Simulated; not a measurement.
# Y3Cl: one candidate structure

Where does Y3Cl go from the start given, anti-AlF3 type (R-3c, No. 167)?

Method: DFT PBE, scalar-relativistic, plane waves, PAW.

## (1) The starting structure

Symmetry: R-3c, No. 167, trigonal system. The conventional cell has a = 6.827 Å, b = 6.827 Å, c = 17.233 Å, α = 90.00°, β = 90.00°, γ = 120.00°. Y (site symmetry 2) is surrounded by 2 Cl at 2.49 Å. Cl (site symmetry -3) is surrounded by 6 Y at 2.49 Å.

Coordinates:

```cif
data_structure
_symmetry_space_group_name_H-M 'R-3c:H'
_symmetry_Int_Tables_number 167
_cell_length_a 6.8268
_cell_length_b 6.8268
_cell_length_c 17.2332
_cell_angle_alpha 90.000
_cell_angle_beta 90.000
_cell_angle_gamma 120.000
_cell_volume 695.56
loop_
_atom_site_label
_atom_site_type_symbol
_atom_site_symmetry_multiplicity
_atom_site_Wyckoff_symbol
_atom_site_fract_x
_atom_site_fract_y
_atom_site_fract_z
_atom_site_occupancy
Y1 Y 18 e 0.09417 0.33333 0.08333 1
Cl1 Cl 6 b 0.33333 0.66667 0.16667 1
```

## (2) Probe: one point at the start

input.yaml reads:

```yaml
crystal:
  lattice:
    - [3.4134166435, 1.9707370179, 5.7443836767]
    - [-3.4134166435, 1.9707370179, 5.7443836767]
    - [0.0, -3.9414740359, 5.7443836767]
  atoms:
    - { symbol: "Y", position: [0.1775, 0.3225, 0.75] }
    - { symbol: "Y", position: [0.75, 0.1775, 0.3225] }
    - { symbol: "Y", position: [0.3225, 0.75, 0.1775] }
    - { symbol: "Y", position: [0.8225, 0.6775, 0.25] }
    - { symbol: "Y", position: [0.25, 0.8225, 0.6775] }
    - { symbol: "Y", position: [0.6775, 0.25, 0.8225] }
    - { symbol: Cl, position: [0.5, 0.5, 0.5] }
    - { symbol: Cl, position: [0.0, 0.0, 0.0] }
basis:
  ecutwfc: 420
kpoints:
  mp_grid: { grid: [3, 3, 3] }
hamiltonian:
  xc: pbe
scf:
  occupations: { method: gaussian, width: 0.1 }
  lower_state_search: "off"
output:
  forces: true
  stress: true
  eigenvalues: true
```

Run with:

```console
> dft run input.yaml --threads 1 --pin off --max-ram 2560MiB --backend cpu --events-out ev --progress --plain --runs-dir out
```

The program printed, shortened:

```text
[...]
SCF converged after 7 iterations
Free energy (F): -25250.959937 eV
[...]
E sigma→0 (E₀):  -25250.925801 eV
Entropy (-TS):   -0.068272 eV (-8.534 meV/atom)
Fermi energy:    9.081563 eV
[...]
--- Forces (eV/Å), atoms counted from 1 ---
  atom   1  Y     -1.44761909     0.00000000    -0.00000000
  atom   2  Y      0.72380955    -1.25367491    -0.00000000
  atom   3  Y      0.72380955     1.25367491     0.00000000
  atom   4  Y      1.44761909    -0.00000000    -0.00000000
  atom   5  Y     -0.72380955     1.25367491     0.00000000
  atom   6  Y     -0.72380955    -1.25367491    -0.00000000
  atom   7  Cl     0.00000000    -0.00000000     0.00000000
  atom   8  Cl     0.00000000     0.00000000    -0.00000000
[...]
--- Stress (GPa, compression-positive) ---
        8.287256       0.000000       0.000000
        0.000000       8.287256      -0.000000
        0.000000      -0.000000       9.694762
  P = ⅓ Tr σ = 8.7564 GPa (87.564 kbar)
--- Band table (eV; the first three rows and the last of 6) ---
[...]
```

Run time: 7.3 s. Hardware: 1 thread of Intel Xeon Platinum 8259CL at 2.50GHz (Skylake/Cascade Lake), shared host; peak memory 0.5 GiB.

From the probe: pressure 8.8 GPa, largest force 1.45 eV/Å, gap on this mesh none (metal). Stress or forces are large, so a loose relaxation on a coarse mesh comes first.

## (3) Coarse relaxation

Changes to input.yaml since step 2:

```diff
@@ -27 +27,6 @@
   eigenvalues: true
+relax:
+  adjacent_minimum: "off"
+  f_tol: 0.04
+  max_steps: 70
+  cell: { stress_tol: 0.4 }
```

Run with:

```console
> dft run input.yaml --threads 1 --pin off --max-ram 2560MiB --backend cpu --events-out ev --progress --plain --runs-dir out
```

The program printed:

```text
Warning: RAYON_NUM_THREADS=1 ignored (pool sized by the plan → 1); use --threads N
Engine: dft, x86_64-unknown-linux-gnu
Pseudopotentials: kind: paw
Pseudopotential: Y, paw, valence charge 11, recommended cutoff 420 eV (normal), Y.paw
Pseudopotential: Cl, paw, valence charge 7, recommended cutoff 420 eV (normal), Cl.paw
Functional definition: PBE
  parameter kappa = 0.804
  parameter beta = 0.06672455060314922
  exchange = pbe_x(kappa = kappa, mu = beta*pi^2/3)
  correlation = pbe_c(beta = beta)
Crystal: 8 atoms, lattice volume = 231.853 Å³
Basis set: ecut = 420 eV, 4549 PW (Γ), exchange–correlation on 96×96×96 points (8 copies of the dense FFT grid, shifted against one another)
Bands: 48, of which v1, the nominal top of the filled ones, is band 40 counted from 1 (39 counted from 0)
Symmetry: 12 space group operations
Space group: R-3c (ITA 167), of the structure as read, at distance tolerance 6.1e-5 Å
k-points: 6 of 27
Non-local potential: Y, projectors of the file, l = 0: 3, l = 1: 2, l = 2: 2, l = 3: 1
Non-local potential: Cl, projectors of the file, l = 0: 2, l = 1: 2, l = 2: 2
PAW form: soft (Blöchl's): semilocal exchange-correlation on the pseudo side does not see the compensation charge
PAW one-centre angular grid: Y, 590 points (default); XC on 64 Gauss nodes
PAW one-centre angular grid: Cl, 110 points (default); XC on 64 Gauss nodes
Initial density: superposition of atomic densities (neutral atoms: chi_scale 0, normalization atom), corrected by the library's trained network
Initial wavefunctions: pseudopotential atomic-orbital guess
Functional: x = pbe(κ = 0.804, μ = 0.2195149727645171), c = pbe(β = 0.06672455060314922)
SCF iter   1: F=—  HF=-25250.979944 eV  |F-HF|=—  |Δ(HF+E_count)|=         —  Δρ=6.27e-3  dr2=1.37e-1  ethr=1.77e-3  ⟨swp⟩=7.5  Hψ=1270  notcnv=0
preconditioner: auto → Kerker (q_TF=auto, 2.285 Å⁻¹)  [metal: Δε(μ)=0.017 eV  Ē_g=4.970 eV  σ=0.100 eV  W_gap=0.10  n_scr=58 (ndim 8)  ℏωp=12.9 eV  f_vac=0.000  D(μ)=15.05/eV (n_scr^D=168)]
SCF iter   2: F=—  HF=-25250.968863 eV  |F-HF|=—  |Δ(HF+E_count)|=   1.11e-2  Δρ=3.84e-3  dr2=5.99e-2  ethr=1.72e-4  ⟨swp⟩=1.3  Hψ=338  notcnv=0
SCF iter   3: F=—  HF=-25250.960081 eV  |F-HF|=—  |Δ(HF+E_count)|=   8.78e-3  Δρ=6.01e-4  dr2=5.30e-4  ethr=7.48e-5  ⟨swp⟩=2.0  Hψ=364  notcnv=0
SCF iter   4: F=—  HF=-25250.960167 eV  |F-HF|=—  |Δ(HF+E_count)|=   8.59e-5  Δρ=1.35e-4  dr2=8.05e-5  ethr=6.62e-7  ⟨swp⟩=3.0  Hψ=540  notcnv=0
SCF iter   5: F=—  HF=-25250.959937 eV  |F-HF|=—  |Δ(HF+E_count)|=   2.31e-4  Δρ=3.04e-5  dr2=2.24e-6  ethr=1.01e-7  ⟨swp⟩=2.2  Hψ=362  notcnv=0
SCF iter   6: F=—  HF=-25250.959937 eV  |F-HF|=—  |Δ(HF+E_count)|=   4.93e-7  Δρ=7.71e-6  dr2=2.51e-7  ethr=2.80e-9  ⟨swp⟩=2.2  Hψ=392  notcnv=0
SCF iter   7: F=-25250.959937 eV  HF=-25250.959937 eV  |F-HF|=2.75e-9  |Δ(HF+E_count)|=   4.87e-9  Δρ=2.82e-6  dr2=3.48e-8  ethr=1.25e-10  ⟨swp⟩=11.7  Hψ=1224  notcnv=0
SCF 1 converged in 7 iterations: F = -25250.959937 eV  dr2 = 3.48e-8
relax step   1: F+E_penalty+E_count = -25250.95993715 eV  Δ(F+E_penalty+E_count) = +0.000e0 eV  max|allowed force component| = 1.448e0 eV/Å  Δτ_max = 0.0000 Å  P = +8.756 GPa  Ω = 231.853 Å³  (7 SCF iters, dr2 threshold 1.00e-7 eV, accepted)
Crystal: 8 atoms, lattice volume = 251.442 Å³
Basis set: ecut = 420 eV, 4879 PW (Γ), exchange–correlation on 96×96×96 points (8 copies of the dense FFT grid, shifted against one another)
Initial density: handed on by an earlier stage of this run
Initial wavefunctions: those handed on with the density
iter 1 solved again at ethr=4.53e-4 eV; its pass at ethr=3.10e-3 eV (dr2=3.62e-1 eV) is discarded
SCF iter   1: F=—  HF=-25253.223494 eV  |F-HF|=—  |Δ(HF+E_count)|=         —  Δρ=8.78e-3  dr2=3.54e-1  ethr=4.53e-4  ⟨swp⟩=1.0  Hψ=1461  notcnv=0
preconditioner: auto → Kerker (q_TF=auto, 2.254 Å⁻¹)  [metal: Δε(μ)=0.028 eV  Ē_g=4.684 eV  σ=0.100 eV  W_gap=0.16  n_scr=58 (ndim 8)  ℏωp=12.4 eV  f_vac=0.000  D(μ)=12.50/eV (n_scr^D=112)]
SCF iter   2: F=—  HF=-25253.179076 eV  |F-HF|=—  |Δ(HF+E_count)|=   4.44e-2  Δρ=5.28e-3  dr2=1.47e-1  ethr=4.43e-4  ⟨swp⟩=1.0  Hψ=288  notcnv=0
SCF iter   3: F=—  HF=-25253.150898 eV  |F-HF|=—  |Δ(HF+E_count)|=   2.82e-2  Δρ=9.50e-4  dr2=2.12e-3  ethr=1.84e-4  ⟨swp⟩=3.0  Hψ=520  notcnv=0
SCF iter   4: F=—  HF=-25253.150791 eV  |F-HF|=—  |Δ(HF+E_count)|=   1.06e-4  Δρ=1.99e-4  dr2=1.86e-4  ethr=2.65e-6  ⟨swp⟩=3.0  Hψ=544  notcnv=0
SCF iter   5: F=—  HF=-25253.150540 eV  |F-HF|=—  |Δ(HF+E_count)|=   2.52e-4  Δρ=5.85e-5  dr2=1.42e-5  ethr=2.33e-7  ⟨swp⟩=2.0  Hψ=374  notcnv=0
SCF iter   6: F=—  HF=-25253.150540 eV  |F-HF|=—  |Δ(HF+E_count)|=   2.26e-7  Δρ=1.72e-5  dr2=1.44e-6  ethr=1.77e-8  ⟨swp⟩=2.2  Hψ=381  notcnv=0
SCF iter   7: F=-25253.150540 eV  HF=-25253.150540 eV  |F-HF|=1.49e-8  |Δ(HF+E_count)|=   1.75e-8  Δρ=4.57e-6  dr2=1.20e-7  ethr=1.00e-9  ⟨swp⟩=10.7  Hψ=1147  notcnv=0
SCF 2 converged in 7 iterations: F = -25253.150540 eV  dr2 = 1.20e-7
relax step   2: F+E_penalty+E_count = -25253.15053953 eV  Δ(F+E_penalty+E_count) = -2.191e0 eV  max|allowed force component| = 1.255e0 eV/Å  Δτ_max = 0.1948 Å  P = +0.916 GPa  Ω = 251.442 Å³  energy of the carried Pulay correction = -4.562e-4 eV  (7 SCF iters, dr2 threshold 8.00e-7 eV, accepted)
Crystal: 8 atoms, lattice volume = 250.838 Å³
Basis set: ecut = 420 eV, 4867 PW (Γ), exchange–correlation on 96×96×96 points (8 copies of the dense FFT grid, shifted against one another)
iter 1 solved again at ethr=4.39e-4 eV; its pass at ethr=3.10e-3 eV (dr2=3.51e-1 eV) is discarded
SCF iter   1: F=—  HF=-25254.723105 eV  |F-HF|=—  |Δ(HF+E_count)|=         —  Δρ=8.54e-3  dr2=3.49e-1  ethr=4.39e-4  ⟨swp⟩=1.0  Hψ=1414  notcnv=0
preconditioner: auto → Resta (q_TF=auto, 2.255 Å⁻¹)  ε∞=8.1  [insulator: Δε(μ)=0.113 eV  Ē_g=4.664 eV  σ=0.100 eV  W_gap=0.57  n_scr=58 (ndim 8)  ℏωp=12.4 eV  f_vac=0.000  D(μ)=6.80/eV (n_scr^D=58)  ε∞_Penn≈8.1]
SCF iter   2: F=—  HF=-25254.658831 eV  |F-HF|=—  |Δ(HF+E_count)|=   6.43e-2  Δρ=4.61e-3  dr2=1.00e-1  ethr=4.36e-4  ⟨swp⟩=1.3  Hψ=305  notcnv=0
SCF iter   3: F=—  HF=-25254.635244 eV  |F-HF|=—  |Δ(HF+E_count)|=   2.36e-2  Δρ=6.43e-4  dr2=1.73e-3  ethr=1.25e-4  ⟨swp⟩=3.0  Hψ=512  notcnv=0
SCF iter   4: F=—  HF=-25254.635179 eV  |F-HF|=—  |Δ(HF+E_count)|=   6.52e-5  Δρ=2.21e-4  dr2=1.50e-4  ethr=2.16e-6  ⟨swp⟩=2.0  Hψ=419  notcnv=0
SCF iter   5: F=—  HF=-25254.634962 eV  |F-HF|=—  |Δ(HF+E_count)|=   2.18e-4  Δρ=4.06e-5  dr2=8.24e-6  ethr=1.88e-7  ⟨swp⟩=2.3  Hψ=447  notcnv=0
SCF iter   6: F=-25254.634961 eV  HF=-25254.634961 eV  |F-HF|=1.70e-8  |Δ(HF+E_count)|=   3.77e-7  Δρ=8.86e-6  dr2=2.34e-7  ethr=1.00e-9  ⟨swp⟩=10.7  Hψ=1364  notcnv=0
SCF 3 converged in 6 iterations: F = -25254.634961 eV  dr2 = 2.34e-7
relax step   3: F+E_penalty+E_count = -25254.63496117 eV  Δ(F+E_penalty+E_count) = -1.484e0 eV  max|allowed force component| = 1.126e0 eV/Å  Δτ_max = 0.1951 Å  P = -1.265 GPa  Ω = 250.838 Å³  energy of the carried Pulay correction = -4.427e-4 eV  (6 SCF iters, dr2 threshold 8.00e-7 eV, accepted)
[... 11 lines left out ...]
relax step   4: F+E_penalty+E_count = -25255.84894310 eV  Δ(F+E_penalty+E_count) = -1.214e0 eV  max|allowed force component| = 6.938e-1 eV/Å  Δτ_max = 0.1950 Å  P = -1.931 GPa  Ω = 243.314 Å³  energy of the carried Pulay correction = -2.715e-4 eV  (6 SCF iters, dr2 threshold 8.00e-7 eV, accepted)
[... 11 lines left out ...]
relax step   5: F+E_penalty+E_count = -25256.33559251 eV  Δ(F+E_penalty+E_count) = -4.866e-1 eV  max|allowed force component| = 2.123e-1 eV/Å  Δτ_max = 0.1949 Å  P = -0.605 GPa  Ω = 231.020 Å³  energy of the carried Pulay correction = +2.025e-5 eV  (6 SCF iters, dr2 threshold 8.00e-7 eV, accepted)
[... 10 lines left out ...]
relax step   6: F+E_penalty+E_count = -25256.34987809 eV  Δ(F+E_penalty+E_count) = -1.429e-2 eV  max|allowed force component| = 4.168e-3 eV/Å  Δτ_max = 0.0378 Å  P = -0.226 GPa  Ω = 229.724 Å³  energy of the carried Pulay correction = +5.191e-5 eV  (5 SCF iters, dr2 threshold 8.00e-7 eV, accepted)
[... 10 lines left out ...]
relax step   7: F+E_penalty+E_count = -25256.35994400 eV  Δ(F+E_penalty+E_count) = -1.007e-2 eV  max|allowed force component| = 7.896e-3 eV/Å  Δτ_max = 0.0047 Å  P = -0.324 GPa  Ω = 230.065 Å³  energy of the carried Pulay correction = +4.357e-5 eV  (5 SCF iters, dr2 threshold 8.00e-7 eV, accepted)
[... 9 lines left out ...]
relax step   8: F+E_penalty+E_count = -25256.36166104 eV  Δ(F+E_penalty+E_count) = -1.717e-3 eV  max|allowed force component| = 8.272e-4 eV/Å  Δτ_max = 0.0002 Å  P = +0.033 GPa  Ω = 228.473 Å³  energy of the carried Pulay correction = +8.265e-5 eV  (4 SCF iters, dr2 threshold 4.64e-7 eV, accepted)
Initial wavefunctions: pseudopotential atomic-orbital guess (no wavefunctions were taken with the density)
iter 1 solved again at ethr=2.78e-8 eV; its pass at ethr=3.10e-3 eV (dr2=2.22e-5 eV) is discarded
SCF iter   1: F=—  HF=-25256.361796 eV  |F-HF|=—  |Δ(HF+E_count)|=         —  Δρ=2.43e-5  dr2=4.31e-7  ethr=2.78e-8  ⟨swp⟩=4.5  Hψ=2008  notcnv=0
preconditioner: auto → Kerker (q_TF=auto, 2.291 Å⁻¹)  [metal: Δε(μ)=0.107 eV  Ē_g=4.711 eV  σ=0.100 eV  W_gap=0.47  n_scr=58 (ndim 8)  ℏωp=13.0 eV  f_vac=0.000  D(μ)=4.95/eV (n_scr^D=26)]
SCF iter   2: F=—  HF=-25256.361596 eV  |F-HF|=—  |Δ(HF+E_count)|=   1.99e-4  Δρ=1.32e-5  dr2=1.54e-7  ethr=5.38e-10  ⟨swp⟩=2.0  Hψ=344  notcnv=0
SCF iter   3: F=—  HF=-25256.361597 eV  |F-HF|=—  |Δ(HF+E_count)|=   4.39e-7  Δρ=1.76e-6  dr2=9.86e-9  ethr=1.92e-10  ⟨swp⟩=2.0  Hψ=355  notcnv=0
SCF iter   4: F=-25256.361597 eV  HF=-25256.361597 eV  |F-HF|=2.04e-10  |Δ(HF+E_count)|=  5.42e-10  Δρ=5.13e-7  dr2=5.30e-10  ethr=6.40e-12  ⟨swp⟩=6.8  Hψ=965  notcnv=0
SCF 9 converged in 4 iterations: F = -25256.361597 eV  dr2 = 5.30e-10
relax step   9: F+E_penalty+E_count = -25256.36159686 eV  Δ(F+E_penalty+E_count) = +6.418e-5 eV  max|allowed force component| = 8.442e-4 eV/Å  Δτ_max = 0.0000 Å  P = +0.032 GPa  Ω = 228.473 Å³  stress off target by 3.67e-2 GPa  SCF on the basis re-selected at this cell (its energy is not comparable with the rows above)  (4 SCF iters)
basis re-selected at this cell: Δ(F+E_penalty+E_count) = +6.418e-5 eV, ΔP = -0.000 GPa vs the last step (what re-selecting the basis moved, of the pressure what is left beyond the Pulay correction that the steps carried, after the strain that the cell walked since its last selection, with what the two solves' SCF thresholds leave and, on support functions, any second-order correction that the steps lacked; it is no measure of the basis error at this ecutwfc). This SCF's stress stands 3.67e-2 GPa from its target on what of the cell is left free (relax.cell.stress_tol is 4.00e-1 GPa) and its largest allowed force component is 8.44e-4 eV/Å (relax.f_tol is 4.00e-2 eV/Å): within both
SCF converged after 4 iterations
Free energy (F): -25256.361597 eV
Harris-Foulkes:  -25256.361597 eV  (|F-HF|=2.04e-10)
Internal energy: -25256.336835 eV  (E = F + TS)
E sigma→0 (E₀):  -25256.349216 eV
Entropy (-TS):   -0.024762 eV (-3.095 meV/atom)
Fermi energy:    9.577545 eV
--- Per-component energies (eV) ---
  E_band       = -745.734254
  E_kinetic    = 2155.039931
  E_local      = -4186.362171  (includes V_loc(G=0)·N_el)
  E_nonlocal   = 355.573998
  E_hartree    = 1341.163393
  E_xc         = -1254.525042
  E_vxc        = -1439.208710  (∫ρ·V_xc dr)
  E_paw        = -18270.698920  (= ΣΔE_a)
  E_vpaw       = -313.104690  (= ΣTr[D̂ρ^β])
  E_aug_tail   = 0.000195  (compensation charges beyond the density's cutoff)
  E_ewald      = -5396.528218
  E_smearing   = -0.024762  (= −TS)
  E_closure    = 0.000000  (closes the sum)
  Σ components = -25256.361597   (vs F -25256.361597, Δ=0.00e0)
--- Forces (eV/Å), atoms counted from 1 ---
  atom   1  Y      0.00084425     0.00000000    -0.00000000
  atom   2  Y     -0.00042212     0.00073114     0.00000000
  atom   3  Y     -0.00042212    -0.00073114    -0.00000000
  atom   4  Y     -0.00084425    -0.00000000     0.00000000
  atom   5  Y      0.00042212    -0.00073114    -0.00000000
  atom   6  Y      0.00042212     0.00073114     0.00000000
  atom   7  Cl    -0.00000000     0.00000000    -0.00000000
  atom   8  Cl     0.00000000     0.00000000    -0.00000000
  max |Σ_I F_I| component: 8.13e-18 eV/Å
--- Stress (GPa, compression-positive) ---
        0.036749      -0.000000       0.000000
       -0.000000       0.036749       0.000000
        0.000000       0.000000       0.023936
  P = ⅓ Tr σ = 0.0325 GPa (0.325 kbar)
--- Band table (eV; the first three rows and the last of 6) ---
  k-point 0: bands = ["-33.3173", "-33.2738", "-33.2738", "-33.2731", "-33.2712", "-33.2712", "-13.8261", "-13.5308", "-13.5308", "-13.4012", "-13.3850", "-13.3749", "-13.3662", "-13.3662", "-13.3659", "-13.3161", "-13.3161", "-13.1703", "-13.1703", "-13.1632", "-13.1632", "-13.1065", "-13.1065", "-13.0797", "-8.9360", "-8.4735", "2.0993", "2.0993", "2.2601", "2.7284", "2.7284", "2.7361", "6.1118", "8.8219", "8.8219", "9.0024", "9.2125", "9.6156", "9.7351", "9.7351", "9.8237", "10.0792", "10.0792", "10.6785", "10.6785", "10.8434", "11.1421", "11.1421"]
  k-point 1: bands = ["-33.3064", "-33.2852", "-33.2754", "-33.2733", "-33.2706", "-33.2694", "-13.7727", "-13.6321", "-13.4966", "-13.4341", "-13.3852", "-13.3786", "-13.3589", "-13.3017", "-13.2943", "-13.2843", "-13.2560", "-13.2389", "-13.2005", "-13.1890", "-13.1764", "-13.1511", "-13.1068", "-13.0947", "-8.8113", "-8.5849", "2.1984", "2.2244", "2.4042", "2.5332", "2.5343", "2.6283", "6.9093", "8.2061", "8.7353", "8.9237", "9.0827", "9.1541", "9.2712", "9.5860", "9.6904", "9.7963", "10.4686", "10.6416", "10.8782", "10.9804", "11.2970", "11.3784"]
  k-point 2: bands = ["-33.3033", "-33.2802", "-33.2785", "-33.2775", "-33.2729", "-33.2680", "-13.7682", "-13.5775", "-13.5020", "-13.4303", "-13.4093", "-13.3965", "-13.3306", "-13.3130", "-13.3118", "-13.2893", "-13.2589", "-13.2210", "-13.2123", "-13.1820", "-13.1712", "-13.1452", "-13.1352", "-13.1030", "-8.8062", "-8.5841", "2.0297", "2.2567", "2.2672", "2.5544", "2.7005", "2.7362", "7.1041", "8.4714", "8.4947", "8.7385", "8.9004", "9.0785", "9.2287", "9.3733", "9.8027", "9.9581", "10.4863", "10.5606", "10.9145", "11.0553", "11.1291", "11.4911"]
  k-point 5: bands = ["-33.2923", "-33.2885", "-33.2835", "-33.2790", "-33.2696", "-33.2676", "-13.6889", "-13.6579", "-13.4726", "-13.4360", "-13.4296", "-13.3663", "-13.3438", "-13.3405", "-13.2925", "-13.2562", "-13.2518", "-13.2232", "-13.2094", "-13.1842", "-13.1804", "-13.1550", "-13.1489", "-13.1269", "-8.6951", "-8.6910", "2.1266", "2.1863", "2.3704", "2.5586", "2.5658", "2.6954", "7.7356", "8.1121", "8.2760", "8.7834", "8.9087", "8.9674", "8.9993", "9.3223", "9.7228", "10.1738", "10.4307", "10.5295", "10.9150", "10.9838", "11.3408", "11.8198"]
--- Relaxed structure (8 steps of the walk, 8 accepted, 1 SCFs on fresh bases) ---
  F+E_penalty+E_count = -25256.36159686 eV   max|allowed force component| = 8.442e-4 eV/Å   (the final SCF, on the basis selected at the relaxed cell)
  cell:  # Å, volume = 228.4726 Å³
    - [3.3298201228556783, 1.9224725442665, 5.948424395326098]
    - [-3.3298201228556783, 1.9224725442665, 5.948424395326098]
    - [-2.818103068204983e-33, -3.8449450885847756, 5.948424395309365]
  atoms:
    - { symbol: Y, position: [0.0681055529672277, 0.4318944470327723, 0.7500000000000001] }
    - { symbol: Y, position: [0.7500000000000001, 0.06810555296722776, 0.43189444703277236] }
    - { symbol: Y, position: [0.43189444703277236, 0.75, 0.0681055529672277] }
    - { symbol: Y, position: [0.9318944470327726, 0.568105552967228, 0.25000000000000006] }
    - { symbol: Y, position: [0.25000000000000006, 0.9318944470327724, 0.5681055529672279] }
    - { symbol: Y, position: [0.5681055529672276, 0.2499999999999999, 0.9318944470327722] }
    - { symbol: Cl, position: [0.5, 0.5, 0.5] }
    - { symbol: Cl, position: [-2.334183856317642e-18, 1.7473565390330083e-18, 5.868273172819914e-19] }
```

It took 69 s on 1 thread of Intel Xeon Platinum 8259CL at 2.50GHz (Skylake/Cascade Lake), shared host; peak memory 0.54 GiB.

The steps of the relaxation:

```csv
step,energy from step 1 (eV/cell),largest force component (eV/Å),pressure (GPa),volume (Å³)
1,0.0000,1.4476,8.76,231.85
2,-2.1906,1.2548,0.92,251.44
3,-3.6750,1.1260,-1.27,250.84
4,-4.8890,0.6938,-1.93,243.31
5,-5.3757,0.2123,-0.61,231.02
6,-5.3899,0.0042,-0.23,229.72
7,-5.4000,0.0079,-0.32,230.06
8,-5.4017,0.0008,0.03,228.47
9,-5.4017,0.0008,0.03,228.47
```

Step 1 is the start. Step 9 repeats the geometry before it on a plane-wave basis chosen anew for that cell, so its energy need not be comparable with the rows above.

Lengths and angles in the start's conventional setting:

|  | before | after | change |
| --- | --- | --- | --- |
| a (Å) | 6.827 | 6.660 | -2.4 % |
| b (Å) | 6.827 | 6.660 | -2.4 % |
| c (Å) | 17.233 | 17.845 | +3.6 % |
| volume (Å³/atom) | 28.98 | 28.56 | -1.5 % |
| shortest distance (Å) | 2.488 | 2.716 | +9.1 % |
| space group (0.01 Å) | R-3c | R-3c | same |

The run keeps the 12 symmetry operations of the start, so it could not have lowered the symmetry.

(Continued in part 2 of 2.)
